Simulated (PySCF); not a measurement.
**Ways to converge the SCF of K³⁺ (triplet)**

The same problem is solved with other solver options, one edit a run.

Program: PySCF 2.14.0. Level of theory: each script names its method and basis. These are calculated values, not measurements.

2 further runs of the same task are left out: 2 that didn't finish.

## 1. The atom

K³⁺ (triplet): 1 atom, charge 3, spin multiplicity 3.

## 2. The run that the others are compared with

Input file input.py:

```python
from pyscf import gto, scf, cc

mol = gto.M(
    atom='K 0 0 0',
    basis='lanl2dz',
    ecp={'K': 'lanl2dz'},
    charge=3,
    spin=2,
    symmetry=True,
    verbose=3,
)
mf = scf.UHF(mol)
mf.kernel()
mycc = cc.CCSD(mf)
mycc.kernel()
e = mycc.eaccsd(nroots=4)[0]
print('roots (eV) =', (e*27.211386).round(3))
mf.dip_moment()
print('orbital energies (hartree):', [e[max(0, n-3):n+3].round(4) for e, n in zip(mf.mo_energy, mol.nelec)])
```

The run is started by

```
$ OMP_NUM_THREADS=1 python input.py
```

Its log is not repeated here.

In short: E(SCF) = -24.817762 Eh, E(CCSD) − E(SCF) = -0.00019 Eh, ⟨S²⟩ = 2.000, attachment roots -46.851, -46.851, -46.772, -26.030 eV.

Positive EA roots mean that the added electron is unbound. The triplet is typed in the script; nothing here shows that it is the ground state.

## 3. Level shift 5 hartree

Run 1 changes level shift: none → 5 hartree.

input.py, as its differences from that of step 2:

```diff
@@ -12,2 +12,3 @@
 mf = scf.UHF(mol)
+mf.level_shift = 5.0
 mf.kernel()
```

The run is started by

```
$ OMP_NUM_THREADS=1 python input.py
```

The program printed:

```text
converged SCF energy = -24.8177616083177  <S^2> = 2.0000279  2S+1 = 3.0000186
E(UCCSD) = -24.81794972562044  E_corr = -0.000188117302735966
roots (eV) = [-46.851 -46.851 -46.772 -26.03 ]

WARN: System has nonzero charge 3; the dipole moment is origin-dependent.
Location of origin: [0. 0. 0.]

Dipole moment(X, Y, Z, Debye):  0.00000,  0.00000,  0.00000
orbital energies (hartree): [array([-2.4507, -2.4507, -2.3696, -0.6028, -0.4982, -0.4982]), array([-2.9378, -2.2883, -1.7185, -1.7185, -0.5974])]
```

Run time: 0.86 s. Hardware: 1 thread of Intel Xeon Platinum 8488C, shared host.

Result: E(SCF) = -24.817762 Eh (no change), E(CCSD) − E(SCF) = -0.00019 Eh, ⟨S²⟩ = 2.000, attachment roots -46.851, -46.851, -46.772, -26.030 eV.

## 4. Initial guess atom

Run 2 changes initial guess: minao → atom.

input.py, as its differences from that of step 2:

```diff
@@ -12,2 +12,3 @@
 mf = scf.UHF(mol)
+mf.init_guess = 'atom'
 mf.kernel()
```

The run is started by

```
$ OMP_NUM_THREADS=1 python input.py
```

The program printed:

```text
converged SCF energy = -24.8177616083233  <S^2> = 2.0000279  2S+1 = 3.0000186
E(UCCSD) = -24.81794972562887  E_corr = -0.0001881173056038586
roots (eV) = [-46.851 -46.851 -46.772 -26.03 ]

WARN: System has nonzero charge 3; the dipole moment is origin-dependent.
Location of origin: [0. 0. 0.]

Dipole moment(X, Y, Z, Debye):  0.00000,  0.00000,  0.00000
orbital energies (hartree): [array([-2.4507, -2.4507, -2.3696, -0.6028, -0.4982, -0.4982]), array([-2.9378, -2.2883, -1.7185, -1.7185, -0.5974])]
```

Wall time 0.85 s (1 thread of Intel Xeon Platinum 8488C, shared host).

This run: E(SCF) = -24.817762 Eh (no change), E(CCSD) − E(SCF) = -0.00019 Eh, ⟨S²⟩ = 2.000, attachment roots -46.851, -46.851, -46.772, -26.030 eV.

## 5. Smearing width 0.2 hartree

Run 3 changes smearing width: none → 0.2 hartree; step after the SCF: eomea → none.

Input file input.py:

```python
from pyscf import gto, scf

mol = gto.M(
    atom='K 0 0 0',
    basis='lanl2dz',
    ecp={'K': 'lanl2dz'},
    charge=3,
    spin=2,
    symmetry=True,
    verbose=3,
)
mf = scf.UHF(mol)
mf = scf.addons.smearing_(mf, sigma=0.2, method='fermi')
mf.kernel()
mf.dip_moment()
print('orbital energies (hartree):', [e[max(0, n-3):n+3].round(4) for e, n in zip(mf.mo_energy, mol.nelec)])
```

The run is started by

```
$ OMP_NUM_THREADS=1 python input.py
```

The program printed:

```text
converged SCF energy = -24.3523137386909  <S^2> = 1.9539925e-14  2S+1 = 1

WARN: System has nonzero charge 3; the dipole moment is origin-dependent.
Location of origin: [0. 0. 0.]

Dipole moment(X, Y, Z, Debye):  0.00000,  0.00000,  0.00000
orbital energies (hartree): [array([-2.1693, -2.1693, -2.1693, -0.6008, -0.4945, -0.4945]), array([-3.0954, -2.1693, -2.1693, -2.1693, -0.6008])]
```

Wall time 0.62 s (1 thread of Intel Xeon Platinum 8488C, shared host).

The smearing width (0.2 hartree) was meant as a poor choice, so the numbers below may not describe K³⁺ (triplet) as the base run means it. Result: E(SCF) = -24.352314 Eh, ⟨S²⟩ = 0.000.

Smearing with one chemical potential does not keep the typed spin. The energy is that at the smeared occupations, without the entropy term. Smearing with one chemical potential need not keep the typed spin, and ⟨S²⟩ has no meaning at fractional occupations. Both spins end with the same levels: the smearing has lost the typed open shell.

## 6. Level shift 0.3 hartree

Run 4 changes level shift: none → 0.3 hartree.

input.py, as its differences from that of step 2:

```diff
@@ -12,2 +12,3 @@
 mf = scf.UHF(mol)
+mf.level_shift = 0.3
 mf.kernel()
```

The run is started by

```
$ OMP_NUM_THREADS=1 python input.py
```

The program printed:

```text
converged SCF energy = -24.8177616083232  <S^2> = 2.0000279  2S+1 = 3.0000186
E(UCCSD) = -24.81794972562812  E_corr = -0.0001881173049081367
roots (eV) = [-46.851 -46.851 -46.772 -26.03 ]

WARN: System has nonzero charge 3; the dipole moment is origin-dependent.
Location of origin: [0. 0. 0.]

Dipole moment(X, Y, Z, Debye):  0.00000,  0.00000,  0.00000
orbital energies (hartree): [array([-2.4507, -2.4507, -2.3696, -0.6028, -0.4982, -0.4982]), array([-2.9378, -2.2883, -1.7185, -1.7185, -0.5974])]
```

Wall time 0.73 s (1 thread of Intel Xeon Platinum 8488C, shared host).

Outcome: E(SCF) = -24.817762 Eh (no change), E(CCSD) − E(SCF) = -0.00019 Eh, ⟨S²⟩ = 2.000, attachment roots -46.851, -46.851, -46.772, -26.030 eV.

## 7. Initial guess mod_huckel

Run 5 changes initial guess: minao → mod_huckel.

input.py, as its differences from that of step 2:

```diff
@@ -12,2 +12,3 @@
 mf = scf.UHF(mol)
+mf.init_guess = 'mod_huckel'
 mf.kernel()
```

The run is started by

```
$ OMP_NUM_THREADS=1 python input.py
```

The program printed:

```text
converged SCF energy = -24.8177616083233  <S^2> = 2.0000279  2S+1 = 3.0000186
E(UCCSD) = -24.81794972562917  E_corr = -0.0001881173059053761
roots (eV) = [-46.851 -46.851 -46.772 -26.03 ]

WARN: System has nonzero charge 3; the dipole moment is origin-dependent.
Location of origin: [0. 0. 0.]

Dipole moment(X, Y, Z, Debye):  0.00000,  0.00000,  0.00000
orbital energies (hartree): [array([-2.4507, -2.4507, -2.3696, -0.6028, -0.4982, -0.4982]), array([-2.9378, -2.2883, -1.7185, -1.7185, -0.5974])]
```

Wall time 0.7 s (1 thread of Intel Xeon Platinum 8488C, shared host).

This run: E(SCF) = -24.817762 Eh (no change), E(CCSD) − E(SCF) = -0.00019 Eh, ⟨S²⟩ = 2.000, attachment roots -46.851, -46.851, -46.772, -26.030 eV.

## 8. Point-group symmetry off

Run 6 changes point-group symmetry: on → off.

input.py, as its differences from that of step 2:

```diff
@@ -8,3 +8,2 @@
     spin=2,
-    symmetry=True,
     verbose=3,
```

The run is started by

```
$ OMP_NUM_THREADS=1 python input.py
```

The program printed:

```text
WARN: HOMO -0.734308762763287 >= LUMO -0.734308762763289

converged SCF energy = -24.8177616083233  <S^2> = 2.0000279  2S+1 = 3.0000186
E(UCCSD) = -24.81794972562896  E_corr = -0.0001881173057053217
roots (eV) = [-46.851 -46.851 -46.772 -26.03 ]

WARN: System has nonzero charge 3; the dipole moment is origin-dependent.
Location of origin: [0. 0. 0.]

Dipole moment(X, Y, Z, Debye):  0.00000, -0.00000,  0.00000
orbital energies (hartree): [array([-2.4507, -2.4507, -2.3696, -0.6028, -0.4982, -0.4982]), array([-2.9378, -2.2883, -1.7185, -1.7185, -0.5974])]
```

Run time: 0.74 s. Hardware: 1 thread of Intel Xeon Platinum 8488C, shared host.

Result: E(SCF) = -24.817762 Eh (no change), E(CCSD) − E(SCF) = -0.00019 Eh, ⟨S²⟩ = 2.000, attachment roots -46.851, -46.851, -46.772, -26.030 eV.

## 9. Side by side

| run | E(SCF) (hartree) | from base (eV) | after the SCF |
| --- | --- | --- | --- |
| base | -24.817762 | 0 | CCSD correlation -0.005 eV, first root -46.85 eV |
| level shift 5 hartree | -24.817762 | 0.0000 | CCSD correlation -0.005 eV, first root -46.85 eV |
| initial guess atom | -24.817762 | 0.0000 | CCSD correlation -0.005 eV, first root -46.85 eV |
| smearing width 0.2 hartree (poor choice) | -24.352314 | not comparable | n/a |
| level shift 0.3 hartree | -24.817762 | 0.0000 | CCSD correlation -0.005 eV, first root -46.85 eV |
| initial guess mod_huckel | -24.817762 | 0.0000 | CCSD correlation -0.005 eV, first root -46.85 eV |
| point-group symmetry off | -24.817762 | 0.0000 | CCSD correlation -0.005 eV, first root -46.85 eV |

Wall time on 1 thread of Intel Xeon Platinum 8488C, shared host, start-up included: base 0.75 s; level shift 5 hartree 0.86 s; initial guess atom 0.85 s; smearing width 0.2 hartree (poor choice) 0.62 s; level shift 0.3 hartree 0.73 s; initial guess mod_huckel 0.7 s; point-group symmetry off 0.74 s.

What this shows: The SCF energy stays the same, to the digits that matter, with level shift 5 hartree or initial guess atom or level shift 0.3 hartree or initial guess mod_huckel or point-group symmetry off. Rows marked «poor choice» come from settings spoiled on purpose.
